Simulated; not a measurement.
# C3F5N: harmonic frequencies at the relaxed geometry

The task is harmonic frequencies at the relaxed geometry, for C3F5N.

Program: an electronic-structure code, driven from Python. Level of theory: PBE0/cc-pVDZ. These are calculated values, not measurements.

## (1) Starting point

Bond lengths: N1–C2 1.163 Å, C2–C3 1.463 Å, C3–F4 1.365 Å, C3–F5 1.365 Å, C3–C6 1.519 Å, C6–F7 1.356 Å, C6–F8 1.357 Å, C6–F9 1.356 Å. Angles: N1–C2–C3 179.9°, C2–C3–F4 109.4°, C2–C3–F5 109.4°, C2–C3–C6 110.4°, F4–C3–F5 105.9°, F4–C3–C6 110.9°, F5–C3–C6 110.9°, C3–C6–F7 112.2°, C3–C6–F8 111.6°, C3–C6–F9 112.2°, F7–C6–F8 106.7°, F7–C6–F9 107.0°, F8–C6–F9 106.7°.

No structure file is read: the coordinates are typed or built in the script.

## (2) Script

run_freq.py

```python
"""Harmonic frequencies of C3F5N at its relaxed geometry."""

import itertools

import dft as az
from ase import Atoms
from ase.data import atomic_numbers, covalent_radii
from ase.thermochemistry import IdealGasThermo
import numpy as np

GEOMETRY = """
N     2.52650   -0.62270   -0.48010
C     1.52660   -0.09580   -0.20570
C     0.26770    0.56590    0.13930
F     0.10020    1.66270   -0.65560
F     0.34030    1.03890    1.41750
C    -0.89560   -0.39810   -0.01610
F    -1.01420   -0.85820   -1.28620
F    -2.07770    0.19000    0.29790
F    -0.77380   -1.48260    0.78890
"""


def main() -> None:
    molecule = az.Crystal.molecule()
    for line in GEOMETRY.strip().splitlines():
        symbol, *xyz = line.split()
        molecule = molecule.atom(symbol, [float(v) for v in xyz])

    calculation = (
        molecule.calculation()
        .basis(gaussian="cc-pVDZ")  # the orbital basis, by name
        .functional("pbe0")
        .accuracy("medium")  # preset for grids and thresholds
    )
    symbols = [site.symbol for site in molecule.cartesian_sites]
    start = np.array([site.position_ang for site in molecule.cartesian_sites], dtype=float)
    rep = calculation.relax(force_tolerance=0.003).run(threads=1).report
    end = np.array(rep["positions_ang"])

    # pairs closer than 1.2 times the sum of covalent radii, before or after
    radius = [covalent_radii[atomic_numbers[s]] for s in symbols]
    span = lambda where, i, j: np.linalg.norm(where[i] - where[j])
    bonded = [(i, j) for i, j in itertools.combinations(range(len(symbols)), 2) if min(span(start, i, j), span(end, i, j)) < 1.2 * (radius[i] + radius[j])]
    print("pair        before    after (A)")
    for i, j in bonded:
        print(f"{symbols[i]}{i}-{symbols[j]}{j}".ljust(10), f"{span(start, i, j):8.4f} {span(end, i, j):8.4f}")

    # same settings at the minimum
    minimum = az.Crystal.molecule()
    for symbol, place in zip(symbols, end):
        minimum = minimum.atom(symbol, place.tolist())
    vibrating = (
        minimum.calculation()
        .basis(gaussian="cc-pVDZ")  # atom-centred Gaussian functions
        .functional("pbe0")
        .accuracy("medium")
        .phonons(temperatures=(100, 500, 100))
    )
    vib = vibrating.run(threads=1).report["vibrations"]
    sums = vib["harmonic_sums"]
    modes = [m["omega_inv_cm"] for m in sums["modes_at_gamma"] if m["rigid_motion"] == "no"]
    for number, w in enumerate(modes, start=1):
        print(f"mode {number:2d} {w:9.1f} 1/cm {w / 8065.544 * 1000:8.2f} meV")
    print("imaginary modes:", sum(w < 0 for w in modes), " zero-point energy:", round(sums["zero_point_energy_ev"], 4), "eV")
    # rigid rotor and ideal gas, symmetry number taken as one
    gas = IdealGasThermo(vib_energies=[w / 8065.544 for w in modes if w > 0], geometry="linear" if len(modes) == 3 * len(symbols) - 5 else "nonlinear",
                         atoms=Atoms(symbols, positions=end), symmetrynumber=1, spin=0.0)
    print(f"H(298 K) - E = {gas.get_enthalpy(298.15, verbose=False):.4f} eV")
    print(f"S(298 K, 1 bar) = {96485.33 * gas.get_entropy(298.15, 1e5, verbose=False):.1f} J/(mol K) with symmetry number 1")


if __name__ == "__main__":
    main()
```

## (3) The input behind the calls

The package turns the script's settings into the engine's input (first run):

```yaml
crystal:
  periodic: [false, false, false]
  atoms:
    - { symbol: "N", position_ang: [2.5265, -0.6227, -0.4801] }
    - { symbol: C, position_ang: [1.5266, -0.0958, -0.2057] }
    - { symbol: C, position_ang: [0.2677, 0.5659, 0.1393] }
    - { symbol: F, position_ang: [0.1002, 1.6627, -0.6556] }
    - { symbol: F, position_ang: [0.3403, 1.0389, 1.4175] }
    - { symbol: C, position_ang: [-0.8956, -0.3981, -0.0161] }
    - { symbol: F, position_ang: [-1.0142, -0.8582, -1.2862] }
    - { symbol: F, position_ang: [-2.0777, 0.19, 0.2979] }
    - { symbol: F, position_ang: [-0.7738, -1.4826, 0.7889] }
accuracy: medium
basis:
  gaussian:
    orbitals: cc-pVDZ
hamiltonian:
  xc: pbe0
relax:
  f_tol: 0.003
```

## (4) Launch

Launch:

```sh
python run_freq.py
```

The program printed:

```text
pair        before    after (A)
N0-C1        1.1631   1.1572
C1-C2        1.4635   1.4757
C2-F3        1.3649   1.3434
C2-F4        1.3648   1.3434
C2-C5        1.5188   1.5453
C5-F6        1.3561   1.3291
C5-F7        1.3571   1.3261
C5-F8        1.3561   1.3291
mode  1      52.8 1/cm     6.55 meV
mode  2     126.7 1/cm    15.71 meV
mode  3     187.8 1/cm    23.29 meV
mode  4     206.9 1/cm    25.66 meV
mode  5     260.0 1/cm    32.24 meV
mode  6     355.2 1/cm    44.04 meV
mode  7     398.7 1/cm    49.44 meV
mode  8     439.7 1/cm    54.51 meV
mode  9     487.6 1/cm    60.45 meV
mode 10     551.7 1/cm    68.40 meV
mode 11     573.1 1/cm    71.05 meV
mode 12     629.0 1/cm    77.98 meV
mode 13     691.2 1/cm    85.69 meV
mode 14     781.9 1/cm    96.95 meV
mode 15    1072.8 1/cm   133.01 meV
mode 16    1217.4 1/cm   150.94 meV
mode 17    1230.5 1/cm   152.57 meV
mode 18    1284.9 1/cm   159.31 meV
mode 19    1291.9 1/cm   160.17 meV
mode 20    1377.5 1/cm   170.79 meV
mode 21    2414.9 1/cm   299.41 meV
imaginary modes: 0  zero-point energy: 0.9691 eV
H(298 K) - E = 1.2103 eV
S(298 K, 1 bar) = 372.4 J/(mol K) with symmetry number 1
```

Wall time 6.3 min (1 thread of Arm Neoverse V1, shared host); peak memory 0.45 GiB.

## (5) What changed from run to run

The engine's inputs for the other runs:

Run 2, against run 1:

```diff
@@ -4,9 +4,9 @@
-    - { symbol: "N", position_ang: [2.5265, -0.6227, -0.4801] }
-    - { symbol: C, position_ang: [1.5266, -0.0958, -0.2057] }
-    - { symbol: C, position_ang: [0.2677, 0.5659, 0.1393] }
-    - { symbol: F, position_ang: [0.1002, 1.6627, -0.6556] }
-    - { symbol: F, position_ang: [0.3403, 1.0389, 1.4175] }
-    - { symbol: C, position_ang: [-0.8956, -0.3981, -0.0161] }
-    - { symbol: F, position_ang: [-1.0142, -0.8582, -1.2862] }
-    - { symbol: F, position_ang: [-2.0777, 0.19, 0.2979] }
-    - { symbol: F, position_ang: [-0.7738, -1.4826, 0.7889] }
+    - { symbol: "N", position_ang: [2.5372000680507356, -0.6203712674475091, -0.480640307928662] }
+    - { symbol: C, position_ang: [1.5451751511093992, -0.0913505478058106, -0.2065139538087192] }
+    - { symbol: C, position_ang: [0.26932950245899595, 0.5649020163235315, 0.13877770694249514] }
+    - { symbol: F, position_ang: [0.06741385488579892, 1.619044283634101, -0.6690693171816318] }
+    - { symbol: F, position_ang: [0.3084484742545476, 0.9929431717088384, 1.4115114035484382] }
+    - { symbol: C, position_ang: [-0.9234572128162474, -0.4054467462695541, -0.015040353911886678] }
+    - { symbol: F, position_ang: [-0.9971683502090986, -0.8293490528162474, -1.272575375429963] }
+    - { symbol: F, position_ang: [-2.048697979800993, 0.21972835008366745, 0.30342319688498065] }
+    - { symbol: F, position_ang: [-0.7582435079331394, -1.4500002074110172, 0.7900270008849486] }
@@ -19,2 +19,5 @@
-relax:
-  f_tol: 0.003
+phonons:
+  temperatures:
+    t_min: 100.0
+    t_max: 500.0
+    t_step: 100.0
```

## (6) Run by run

The 2 runs, in the order started:

| run | kind of run | energy from run 2 (eV) | SCF cycles in all | CPU time (s) |
| --- | --- | --- | --- | --- |
| 1 | relaxation | 0.0000 | 67 | 59 |
| 2 | phonons | 0.0000 | 341 | 320 |

## (7) The relaxation of run 1, step by step

Relaxation path:

```
step  E - E(step 1) (eV)  largest force component (eV/Å)
   1              0.0000                          2.7708
   2             -0.1304                          0.9057
   3             -0.1508                          0.0829
   4             -0.1512                          0.0262
   5             -0.1512                          0.0217
   6             -0.1513                          0.0019
```

Step 1 is the start.

Before: Bond lengths: N1–C2 1.163 Å, C2–C3 1.463 Å, C3–F4 1.365 Å, C3–F5 1.365 Å, C3–C6 1.519 Å, C6–F7 1.356 Å, C6–F8 1.357 Å, C6–F9 1.356 Å. Angles: N1–C2–C3 179.9°, C2–C3–F4 109.4°, C2–C3–F5 109.4°, C2–C3–C6 110.4°, F4–C3–F5 105.9°, F4–C3–C6 110.9°, F5–C3–C6 110.9°, C3–C6–F7 112.2°, C3–C6–F8 111.6°, C3–C6–F9 112.2°, F7–C6–F8 106.7°, F7–C6–F9 107.0°, F8–C6–F9 106.7°.

After: Bond lengths: N1–C2 1.157 Å, C2–C3 1.476 Å, C3–F4 1.343 Å, C3–F5 1.343 Å, C3–C6 1.545 Å, C6–F7 1.329 Å, C6–F8 1.326 Å, C6–F9 1.329 Å. Angles: N1–C2–C3 179.2°, C2–C3–F4 109.8°, C2–C3–F5 109.8°, C2–C3–C6 111.4°, F4–C3–F5 108.9°, F4–C3–C6 108.5°, F5–C3–C6 108.5°, C3–C6–F7 109.7°, C3–C6–F8 109.6°, C3–C6–F9 109.7°, F7–C6–F8 109.3°, F7–C6–F9 109.2°, F8–C6–F9 109.3°.

## (8) Harmonic frequencies

Frequencies (cm⁻¹; negative: imaginary): 53, 127, 188, 207, 260, 355, 399, 440, 488, 552, 573, 629, 691, 782, 1073, 1217, 1231, 1285, 1292, 1378, 2415.

## (9) Outcome

| quantity | value |
| --- | --- |
| runs compared | 2 |
| moves of the relaxation of run 1 | 5 |
| energy gained in run 1 | 0.151 eV |
| last largest force component of run 1 | 0.0019 eV/Å |
| highest frequency | 2415 cm⁻¹ |
| imaginary modes | 0 |
| zero-point energy | 0.969 eV |

What this shows: The dearest, run 2 (phonons), took some 5.3 times as long as run 1 (relaxation). Run 1: The relaxation took 5 moves; the largest shift is 0.056 Å. All frequencies are real, so the geometry is a minimum. The values are harmonic; measured fundamentals also hold anharmonic shifts, mostly downward for stretches. What to keep in mind:
- The frequencies are harmonic and unscaled, in a modest basis.
- The result belongs to the one conformer reached from this start, and soft torsions count as harmonic oscillators.
- The entropy takes a symmetry number of 1; a symmetric molecule's is lower by R ln(sigma).
